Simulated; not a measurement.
# SiSnCl2 (chair-type functionalised monolayer, one sheet): from bands to localised orbitals, part 3 of 4

Aim: build maximally localised Wannier functions for SiSnCl2 (chair-type functionalised monolayer, one sheet) from several sets of trial orbitals, and check spreads and centres, and how well the models interpolate the bands. The runs, in order: PBE, anion s p, 6×6×1; PBE, anion p, 6×6×1; PBE, all s p, disentangled, 6×6×1; r2SCAN, anion s p, 6×6×1; r2SCAN, anion p, 6×6×1; PBE with spin-orbit coupling, anion s p, 6×6×1; PBE with spin-orbit coupling, anion p, 6×6×1; PBE with spin-orbit coupling, all s p, disentangled, 6×6×1 (level, trial orbitals, Wannier mesh).

Plane waves, PAW; one sheet in a cell with vacuum, so ε is a mean over the cell's height; no spin-orbit coupling unless a run is so named. Earlier steps stand in the parts before.

## 6. r2SCAN, anion p, 6×6×1

File input.yaml:

```yaml
crystal:
  lattice:
    - [4.3456965564, 0.0, 0.0]
    - [-2.1728482782, 3.763483615, 0.0]
    - [0.0, 0.0, 34.100266664]
  atoms:
    - { symbol: Si, position: [0.3333333333, 0.6666666667, 0.3039053351] }
    - { symbol: Sn, position: [0.6666666667, 0.3333333333, 0.2821428996] }
    - { symbol: Cl, position: [0.3333333333, 0.6666666667, 0.3649452006] }
    - { symbol: Cl, position: [0.6666666667, 0.3333333333, 0.2136484835] }
  periodic: [true, true, false]
kpoints:
  mp_grid: { grid: [6, 6, 1] }
  band_path:
    path:
      - [0, 0, 0]
      - [0.5, 0, 0]
      - [0.3333333333333, 0.3333333333333, 0]
      - [0, 0, 0]
    npoints: 10
hamiltonian:
  xc: r2scan
scf:
  occupations: { method: fixed }
  n_extra_bands: 6
output:
  forces: false
  stress: false
  eigenvalues: true
  wannier:
    kmesh: [6, 6, 1]
    projections: [{ species: Cl, l: p, shell: 3 }]
    minimise: true
    write_hr: true
    conv_tol: 1.0e-08
    max_iter: 3000
```

The log of the run, cut to the lines that bear on the results:

```text
scf.n_extra_bands = 6 over 16 filled bands (N_el = 32.0): the run solves 22 bands
[...]
Pseudopotentials: kind: paw
Pseudopotential: Si, paw, valence charge 4, recommended cutoff 500 eV (meta_gga), Si.paw
Pseudopotential: Sn, paw, valence charge 14, recommended cutoff 500 eV (meta_gga), Sn.paw
Pseudopotential: Cl, paw, valence charge 7, recommended cutoff 500 eV (meta_gga), Cl.paw
Functional definition: r2SCAN
[...]
SCF converged after 8 iterations
Free energy (F): -8847.331019 eV
[...]
E sigma→0 (E₀):  -8847.331019 eV
Fermi energy:    -6.252834 eV
[...]
--- Band table (eV; the first three rows and the last of 7) ---
[... band rows left out ...]
[...]
  ° read free of the cell's end (the report's vacuum.weakly_bound_levels)
Wannier search: line search 1 of at most 3000: gauge-dependent spread (as the search counts it) 0.0887365 Å², largest recent change 8.3e-3 Å² and fall left 5.0e-7 Å² against conv_tol 1.0e-8 Å², 0 stops escaped
```

Wall time 5.3 s (1 × NVIDIA H100 80GB HBM3 with 2 threads of AMD EPYC 7R13 (Zen 3), shared host); peak host memory 2 GiB.

wannier.win names the bands that the functions span: combinations of 8-16 (counted from 1; 16 are filled). Combinations are drawn from entangled bands, so such a model needn't follow any one band.

The head of wannier.spreads.toml:

```toml
omega_i_ang2 = 12.066159695991374
omega_d_ang2 = 0.012847425376314007
omega_od_ang2 = 0.07588618744520852
omega_total_ang2 = 12.154893308812897
least_projectability = 0.7766587750639395
b_vectors_match_mmn = true
n_iter = 8
converged = true
rejected_fitted_steps = 0
```

The functions (centres in Å, on-site energies from the top of the filled bands):

| n | x | y | z | spread (Å²) | on-site (eV) | nearest atoms | distance (Å) |
| --- | --- | --- | --- | --- | --- | --- | --- |
| 1 | 0.000 | 2.508 | 12.053 | 2.333 | -5.166 | Cl3 | 0.39 |
| 2 | 0.000 | 2.495 | 12.275 | 1.689 | -3.554 | Cl3 | 0.17 |
| 3 | 0.000 | 2.524 | 12.275 | 1.689 | -3.555 | Cl3 | 0.17 |
| 4 | 2.173 | 1.255 | 7.742 | 2.487 | -3.829 | Cl4 | 0.46 |
| 5 | 2.173 | 1.280 | 7.496 | 1.978 | -2.429 | Cl4 | 0.21 |
| 6 | 2.173 | 1.228 | 7.496 | 1.978 | -2.429 | Cl4 | 0.21 |

Along the path each interpolated band stays within 1.00, 0.15, 0.53, 0.47, 0.17, 0.19 eV of the nearest computed level, from the lowest band up.

## 7. PBE with spin-orbit coupling, anion s p, 6×6×1

input.yaml, as its differences from that of step 6:

```diff
@@ -21,3 +21,3 @@
 hamiltonian:
-  xc: r2scan
+  xc: pbe
 scf:
@@ -25,2 +25,5 @@
   n_extra_bands: 6
+magnetization:
+  noncollinear: true
+  spin_orbit: true
 output:
@@ -31,3 +34,3 @@
     kmesh: [6, 6, 1]
-    projections: [{ species: Cl, l: p, shell: 3 }]
+    projections: [{ species: Cl, l: s, shell: 3 }, { species: Cl, l: p, shell: 3 }]
     minimise: true
@@ -36 +39,5 @@
     max_iter: 3000
+  write_density: true
+  write_potential: true
+  elf: true
+  volumetric_format: npy
```

The log of the run:

```text
scf.n_extra_bands = 6 over 32 filled bands (N_el = 32.0): the run solves 38 bands
[... 1 set-up line as earlier in the session ...]
Pseudopotentials: kind: paw_fr
Pseudopotential: Si, paw_fr, valence charge 4, recommended cutoff 420 eV (normal), Si.paw#standard-fr
Pseudopotential: Sn, paw_fr, valence charge 14, recommended cutoff 420 eV (normal), Sn.paw#standard-fr
Pseudopotential: Cl, paw_fr, valence charge 7, recommended cutoff 420 eV (normal), Cl.paw#standard-fr
[... 5 set-up lines as earlier in the session ...]
non-collinear run that drives no moment, with spin-orbit: no starting moment large enough to seed its density (crystal.atoms[].spin), no starting occupations that ask for one, no magnetisation constraint and no magnetic field, so the semilocal B_xc is pinned to zero
Crystal: 4 atoms, lattice volume = 557.708 Å³
Basis set: ecut = 420 eV, 10979 PW (Γ)
Bands: 38, of which v1, the nominal top of the filled ones, is band 32 counted from 1 (31 counted from 0)
Symmetry: 6 space group operations + 6 with time reversal
Magnetic group: BNS 156.50 (UNI 1280), of the structure as read, at distance tolerance 8.2e-5 Å
k-points: 7 of 36 (time reversal used)
Projection manifold: j_resolved (fully-relativistic pseudo-atomic orbitals)
Non-local potential: Si, projectors of the file, l = 0: 2, l = 1: 4, l = 2: 4
Non-local potential: Sn, projectors of the file, l = 0: 2, l = 1: 4, l = 2: 4, l = 3: 4
Non-local potential: Cl, projectors of the file, l = 0: 2, l = 1: 4, l = 2: 4
[... 4 set-up lines as earlier in the session ...]
Initial density: superposition of atomic densities (neutral atoms: chi_scale 0, normalization atom)
[... 2 set-up lines as earlier in the session ...]
SCF iter   1: F=—  HF=-8823.820807 eV  |F-HF|=—  |Δ(HF+E_count)|=         —  Δρ=1.49e-2  dr2=1.76e0  dr2_m=0.00e0 (ungated)  ethr=3.10e-3  |M|=0.00e0 ∫|m|=0.00e0 μB  |m|>n=0.0e0 m-floor=0.0e0 τ_xc=0.0e0  β_m=0.30  ⟨swp⟩=7.0  Hψ=1472  notcnv=0  defer=14
preconditioner: auto → Resta (q_TF=auto, 1.694 Å⁻¹)  ε∞=1.8  [insulator: Δε(μ)=0.749 eV  Ē_g=7.274 eV  n_scr=36 (ndim 8)  ℏωp=6.7 eV  f_vac=0.752  ε∞_Penn≈1.8  vacuum switching on, ρ_ref=3.8e-3 e/Å³]
spin=Noncollinear: Resta preconditioning applied to the charge; magnetization (m_x, m_y, m_z) channels mix plain (no charge-response kernel on spin).
SCF iter   2: F=—  HF=-8823.481903 eV  |F-HF|=—  |Δ(HF+E_count)|=   3.39e-1  Δρ=9.68e-3  dr2=5.17e-1  dr2_m=0.00e0 (ungated)  ethr=3.10e-3  |M|=0.00e0 ∫|m|=0.00e0 μB  |m|>n=0.0e0 m-floor=0.0e0 τ_xc=0.0e0  β_m=0.46  ⟨swp⟩=3.3  Hψ=463  notcnv=0  defer=14
SCF iter   3: F=—  HF=-8823.404491 eV  |F-HF|=—  |Δ(HF+E_count)|=   7.74e-2  Δρ=3.48e-3  dr2=8.23e-2  dr2_m=0.00e0 (ungated)  ethr=1.62e-3  |M|=0.00e0 ∫|m|=0.00e0 μB  |m|>n=0.0e0 m-floor=0.0e0 τ_xc=0.0e0  β_m=0.51  ⟨swp⟩=3.6  Hψ=506  notcnv=0  defer=14
SCF iter   4: F=—  HF=-8823.404165 eV  |F-HF|=—  |Δ(HF+E_count)|=   3.26e-4  Δρ=1.20e-3  dr2=1.85e-2  dr2_m=0.00e0 (ungated)  ethr=2.57e-4  |M|=0.00e0 ∫|m|=0.00e0 μB  |m|>n=0.0e0 m-floor=0.0e0 τ_xc=0.0e0  β_m=0.50  ⟨swp⟩=4.4  Hψ=481  notcnv=0  defer=14
SCF iter   5: F=—  HF=-8823.404021 eV  |F-HF|=—  |Δ(HF+E_count)|=   1.44e-4  Δρ=3.44e-4  dr2=6.82e-4  dr2_m=0.00e0 (ungated)  ethr=5.77e-5  |M|=0.00e0 ∫|m|=0.00e0 μB  |m|>n=0.0e0 m-floor=0.0e0 τ_xc=0.0e0  β_m=0.55  ⟨swp⟩=4.4  Hψ=540  notcnv=0  defer=14
SCF iter   6: F=—  HF=-8823.404419 eV  |F-HF|=—  |Δ(HF+E_count)|=   3.98e-4  Δρ=1.31e-4  dr2=8.17e-5  dr2_m=0.00e0 (ungated)  ethr=2.13e-6  |M|=0.00e0 ∫|m|=0.00e0 μB  |m|>n=0.0e0 m-floor=0.0e0 τ_xc=0.0e0  β_m=0.67  ⟨swp⟩=3.3  Hψ=582  notcnv=0  defer=14
SCF iter   7: F=—  HF=-8823.404624 eV  |F-HF|=—  |Δ(HF+E_count)|=   2.05e-4  Δρ=3.07e-5  dr2=7.06e-6  dr2_m=0.00e0 (ungated)  ethr=2.55e-7  |M|=0.00e0 ∫|m|=0.00e0 μB  |m|>n=0.0e0 m-floor=0.0e0 τ_xc=0.0e0  β_m=0.69  ⟨swp⟩=3.4  Hψ=605  notcnv=0  defer=14
SCF iter   8: F=—  HF=-8823.404633 eV  |F-HF|=—  |Δ(HF+E_count)|=   8.30e-6  Δρ=7.26e-6  dr2=3.12e-7  dr2_m=0.00e0 (ungated)  ethr=2.20e-8  |M|=0.00e0 ∫|m|=0.00e0 μB  |m|>n=0.0e0 m-floor=0.0e0 τ_xc=0.0e0  β_m=0.75  ⟨swp⟩=2.9  Hψ=561  notcnv=0  defer=14
SCF iter   9: F=-8823.404633 eV  HF=-8823.404633 eV  |F-HF|=1.11e-8  |Δ(HF+E_count)|=   6.43e-7  Δρ=2.29e-6  dr2=3.66e-8  dr2_m=0.00e0 (ungated)  ethr=3.13e-10  |M|=0.00e0 ∫|m|=0.00e0 μB  |m|>n=0.0e0 m-floor=0.0e0 τ_xc=0.0e0  ⟨swp⟩=19.3  Hψ=1647  notcnv=0
SCF 1 converged in 9 iterations: F = -8823.404633 eV  dr2 = 3.66e-8
NSCF: frozen V_eff on 31 k-points
NSCF: frozen V_eff on 9 k-points
the Wannier pass solved 9 of the 36 points of its mesh, and has the states at the others by symmetry: states obtained by the crystal's operations at points that were solved too leave a residual of 1.27e-13 eV (read by the count's bands and the next), within 5.56e-6 eV
WARN: The output density's exchange-correlation potential varies sharply where the density is thin. Do not read a vacuum level from v_tot or v_xc, or from such a field of the output density. On a cell that repeats whose density bears no net charge and no dipole along the vacuum's axis use v_es (v_loc + v_h of the components); under efield.dipole_correction with no amplitude use v_es + v_field, which holds any external_charges[].barrier, or the levels of the report's work_function block, which leave it out; under a non-zero efield.amplitude the vacuum is tilted and has no level; on a cell that repeats and bears such a dipole with no correction it is tilted too, and efield.dipole_correction with no amplitude gives each side of its ramp a level where efield: is served; in a cell that repeats whose density bears a net charge (total_charge, or a fill off its count) it is curved and has none; of a slab under crystal.periodic whose density bears no net charge use v_es, which has a level on each side, short of where the two are joined; of another it falls or rises all the way out and has none; of a slab beside external_charges read slab_vacuum_level instead, which it has where they leave it neutral. The grid or the basis barely resolves most such structure, and the values can differ between equally converged runs; as a rule a tighter scf.convergence.dr2_threshold does not remove it. Where the density itself ripples (under the LDA too) a higher basis.ecutwfc lessens it. The files hold the spikes' plane waves up to the density's cutoff. Files: v_tot_of_output_density and the like, and their columns of v_z.tsv (output.write_potential); v_xc_of_output_density and the like, and their columns of v_comp_z.tsv (output.write_potential_components). Measured: with its Gaussian average of σ = 0.25 Å subtracted twice, the exchange-correlation potential is over 0.1 eV at 822 of the grid points where the equally averaged density (valence and model cores) is under 1e-3 e/Å³, and 1.17 eV at the most among them, at an averaged density of 5.1e-4 e/Å³. The input density's (outcome.potential() and, of a run that writes arrays, v_tot and v_xc) is over 0.1 eV, so measured, at 825 points of its own thin density, 1.17 eV at the most. See output.write_potential in the manual, Limitations
SCF converged after 9 iterations
Magnetization: |M| = 0.0000 μB,  M = (+0.0000, +0.0000, +0.0000) μB
Absolute magnetization: 0.0000 μB (∫|m|)
  site 0: m = (+0.0000, +0.0000, +0.0000) μB, |m| = 0.0000 μB  (R = 0.86 Å)
  site 1: m = (+0.0000, +0.0000, +0.0000) μB, |m| = 0.0000 μB  (R = 0.96 Å)
  site 2: m = (+0.0000, +0.0000, +0.0000) μB, |m| = 0.0000 μB  (R = 0.86 Å)
  site 3: m = (+0.0000, +0.0000, +0.0000) μB, |m| = 0.0000 μB  (R = 0.96 Å)
Free energy (F): -8823.404633 eV
Harris-Foulkes:  -8823.404633 eV  (|F-HF|=1.11e-8)
Internal energy: -8823.404633 eV  (E = F + TS)
E sigma→0 (E₀):  -8823.404633 eV
Fermi energy:    -5.940026 eV
--- Per-component energies (eV) ---
  E_band       = -533.131791
  E_kinetic    = 548.371960
  E_local      = -38590.183687  (includes V_loc(G=0)·N_el)
  E_nonlocal   = 51.416844
  E_hartree    = 19098.621240
  E_xc         = -649.987603
  E_vxc        = -384.019313  (∫ρ·V_xc dr)
  E_paw        = -5972.563585  (= ΣΔE_a)
  E_vpaw       = -355.970034  (= ΣTr[D̂ρ^β])
  E_aug_tail   = 0.000187  (compensation charges beyond the density's cutoff)
  E_ewald      = 16690.920010
  E_smearing   = -0.000000  (= −TS)
  E_closure    = 0.000000  (closes the sum)
  Σ components = -8823.404633   (vs F -8823.404633, Δ=0.00e0)
--- Band table (eV; the first three rows and the last of 7) ---
  k-point 0: bands = ["-27.8257", "-27.8257", "-27.7558", "-27.7558", "-26.8207", "-26.8207", "-26.7320", "-26.7320", "-26.7181", "-26.7181", "-21.8702", "-21.8702", "-20.5266", "-20.5266", "-15.6151", "-15.6151", "-11.7607", "-11.7607", "-9.4642", "-9.4642", "-9.2771", "-9.2771", "-9.1967", "-9.1967", "-8.0655", "-8.0655", "-7.9536", "-7.9536", "-6.1398", "-6.1398", "-5.9400", "-5.9400", "-5.3156", "-5.3156", "-4.0234", "-4.0234", "-2.7195", "-2.7195"]
  k-point 1: bands = ["-27.8260", "-27.8245", "-27.7548", "-27.7548", "-26.8211", "-26.8188", "-26.7327", "-26.7326", "-26.7165", "-26.7160", "-21.8493", "-21.8491", "-20.5050", "-20.5044", "-15.3989", "-15.3944", "-11.8273", "-11.8183", "-9.6457", "-9.6412", "-9.4597", "-9.4596", "-9.3103", "-9.3066", "-8.3445", "-8.3179", "-8.0677", "-8.0655", "-7.4047", "-7.3391", "-6.3643", "-6.3537", "-4.2811", "-4.2182", "-3.7505", "-3.7263", "-2.3483", "-2.3411"]
  k-point 2: bands = ["-27.8250", "-27.8236", "-27.7529", "-27.7529", "-26.8195", "-26.8173", "-26.7344", "-26.7341", "-26.7125", "-26.7118", "-21.8071", "-21.8069", "-20.4607", "-20.4601", "-14.7818", "-14.7749", "-12.2641", "-12.2536", "-10.2847", "-10.2405", "-9.8003", "-9.7598", "-9.4706", "-9.4706", "-8.7243", "-8.6992", "-8.2162", "-8.2146", "-8.1097", "-8.0854", "-6.7818", "-6.7775", "-4.3346", "-4.3317", "-3.3536", "-3.3393", "-1.5553", "-1.5282"]
  k-point 6: bands = ["-27.8241", "-27.8230", "-27.7552", "-27.7479", "-26.8181", "-26.8161", "-26.7366", "-26.7325", "-26.7153", "-26.7053", "-21.7753", "-21.7751", "-20.4271", "-20.4271", "-13.7066", "-13.6741", "-13.2536", "-13.2493", "-10.2823", "-10.2572", "-10.2432", "-10.1969", "-9.9282", "-9.8981", "-8.8599", "-8.7996", "-8.6608", "-8.6228", "-8.2146", "-8.1449", "-7.7131", "-7.6383", "-2.4711", "-2.4477", "-2.3099", "-2.2848", "-1.2542", "-1.2319"]
Wannier search: line search 1 of at most 3000: gauge-dependent spread (as the search counts it) 4.1240609 Å², largest recent change 1.4e0 Å² and fall left 8.1e-3 Å² against conv_tol 1.0e-8 Å², 0 stops escaped
```

Run time: 4.6 s. Hardware: 1 × NVIDIA H100 80GB HBM3 with 2 threads of AMD EPYC 7R13 (Zen 3), shared host; peak host memory 1.9 GiB.

wannier.win names the bands that the functions span: 11-14, combinations of 15-32 (counted from 1; 32 are filled). Combinations are drawn from entangled bands, so such a model needn't follow any one band.

The head of wannier.spreads.toml:

```toml
omega_i_ang2 = 22.040545354354435
omega_d_ang2 = 0.015825291497951418
omega_od_ang2 = 2.358372855531641
omega_total_ang2 = 24.414743501384027
least_projectability = 0.797912821727896
b_vectors_match_mmn = true
n_iter = 62
converged = true
rejected_fitted_steps = 3
```

The functions (centres in Å, on-site energies from the top of the filled bands):

| n | x | y | z | spread (Å²) | on-site (eV) | nearest atoms | distance (Å) |
| --- | --- | --- | --- | --- | --- | --- | --- |
| 1 | 0.372 | 2.294 | 12.389 | 1.398 | -6.702 | Cl3 | 0.43 |
| 2 | 0.372 | 2.294 | 12.389 | 1.398 | -6.702 | Cl3 | 0.43 |
| 3 | 1.789 | 1.476 | 7.366 | 1.581 | -5.631 | Cl4 | 0.45 |
| 4 | 1.789 | 1.476 | 7.366 | 1.581 | -5.631 | Cl4 | 0.45 |
| 5 | 0.000 | 2.509 | 11.696 | 1.497 | -7.676 | Cl3 | 0.75 |
| 6 | 0.000 | 2.509 | 11.696 | 1.497 | -7.676 | Cl3 | 0.75 |
| 7 | -0.372 | 2.294 | 12.389 | 1.398 | -6.702 | Cl3 | 0.43 |
| 8 | -0.372 | 2.294 | 12.389 | 1.398 | -6.702 | Cl3 | 0.43 |
| 9 | 0.000 | 2.939 | 12.389 | 1.398 | -6.702 | Cl3 | 0.43 |
| 10 | 0.000 | 2.939 | 12.389 | 1.398 | -6.702 | Cl3 | 0.43 |
| 11 | 2.173 | 1.254 | 8.113 | 1.772 | -6.137 | Cl4 | 0.83 |
| 12 | 2.173 | 1.254 | 8.113 | 1.772 | -6.137 | Cl4 | 0.83 |
| 13 | 2.556 | 1.476 | 7.366 | 1.581 | -5.630 | Cl4 | 0.45 |
| 14 | 2.556 | 1.476 | 7.366 | 1.581 | -5.630 | Cl4 | 0.45 |
| 15 | 2.173 | 0.812 | 7.366 | 1.581 | -5.630 | Cl4 | 0.45 |
| 16 | 2.173 | 0.812 | 7.366 | 1.581 | -5.630 | Cl4 | 0.45 |

Along the path each interpolated band stays within 0.00, 0.00, 0.00, 0.00, 1.03, 0.95, 0.14, 0.12, 0.52, 0.49, 0.43, 0.40 and so on, 0.20 at most for the rest, eV of the nearest computed level, from the lowest band up.

Misses of an eV or more mean that the model does not follow those bands.

## 8. PBE with spin-orbit coupling, anion p, 6×6×1

input.yaml, as its differences from that of step 7:

```diff
@@ -34,3 +34,3 @@
     kmesh: [6, 6, 1]
-    projections: [{ species: Cl, l: s, shell: 3 }, { species: Cl, l: p, shell: 3 }]
+    projections: [{ species: Cl, l: p, shell: 3 }]
     minimise: true
```

The log of the run, cut to the lines that bear on the results:

```text
scf.n_extra_bands = 6 over 32 filled bands (N_el = 32.0): the run solves 38 bands
[...]
[... 5 set-up lines as earlier in the session ...]
[...]
WARN: The output density's exchange-correlation potential varies sharply where the density is thin. Do not read a vacuum level from v_tot or v_xc, or from such a field of the output density. On a cell that repeats whose density bears no net charge and no dipole along the vacuum's axis use [...]
  site 2: m = (+0.0000, +0.0000, +0.0000) μB, |m| = 0.0000 μB  (R = 0.86 Å)
  site 3: m = (+0.0000, +0.0000, +0.0000) μB, |m| = 0.0000 μB  (R = 0.96 Å)
Free energy (F): -8823.404633 eV
[...]
E sigma→0 (E₀):  -8823.404633 eV
Fermi energy:    -5.940026 eV
[...]
--- Band table (eV; the first three rows and the last of 7) ---
[...]
Wannier search: line search 1 of at most 3000: gauge-dependent spread (as the search counts it) 0.1741834 Å², largest recent change 1.9e-2 Å² and fall left 3.4e-6 Å² against conv_tol 1.0e-8 Å², 0 stops escaped
WARN: <dir> 32 periodic images of 32 elements of H(R) lie 4.88e-4 to 1.95e-3 Å beyond their element's nearest image, near the 9.77e-4 Å window within which an element is shared among its images; whether they share it moves the interpolated H(k) by 2.2e-2 eV (Frobenius norm, root mean [...]
```


wannier.win names the bands that the functions span: combinations of 15-32 (counted from 1; 32 are filled). Combinations are drawn from entangled bands, so such a model needn't follow any one band.

The head of wannier.spreads.toml:

```toml
omega_i_ang2 = 24.338644901950175
omega_d_ang2 = 0.024366541213311887
omega_od_ang2 = 0.1497943372539461
omega_total_ang2 = 24.512805780417434
least_projectability = 0.7705766399509172
b_vectors_match_mmn = true
n_iter = 12
converged = true
rejected_fitted_steps = 1
```

The functions (centres in Å, on-site energies from the top of the filled bands):

| n | x | y | z | spread (Å²) | on-site (eV) | nearest atoms | distance (Å) |
| --- | --- | --- | --- | --- | --- | --- | --- |
| 1 | 0.000 | 2.508 | 12.039 | 2.362 | -4.989 | Cl3 | 0.41 |
| 2 | 0.000 | 2.508 | 12.039 | 2.362 | -4.989 | Cl3 | 0.41 |
| 3 | 0.000 | 2.496 | 12.277 | 1.697 | -3.423 | Cl3 | 0.17 |
| 4 | 0.000 | 2.496 | 12.277 | 1.697 | -3.423 | Cl3 | 0.17 |
| 5 | 0.000 | 2.523 | 12.277 | 1.697 | -3.423 | Cl3 | 0.17 |
| 6 | 0.000 | 2.523 | 12.277 | 1.697 | -3.423 | Cl3 | 0.17 |
| 7 | 2.173 | 1.255 | 7.770 | 2.583 | -3.746 | Cl4 | 0.48 |
| 8 | 2.173 | 1.255 | 7.770 | 2.583 | -3.746 | Cl4 | 0.48 |
| 9 | 2.173 | 1.277 | 7.490 | 1.959 | -2.364 | Cl4 | 0.21 |
| 10 | 2.173 | 1.277 | 7.490 | 1.959 | -2.364 | Cl4 | 0.21 |
| 11 | 2.173 | 1.231 | 7.490 | 1.959 | -2.364 | Cl4 | 0.21 |
| 12 | 2.173 | 1.231 | 7.490 | 1.959 | -2.364 | Cl4 | 0.21 |

Along the path each interpolated band stays within 0.97, 0.88, 0.14, 0.12, 0.52, 0.49, 0.43, 0.38, 0.17, 0.20, 0.15, 0.17 eV of the nearest computed level, from the lowest band up.

(Continued in part 4 of 4.)
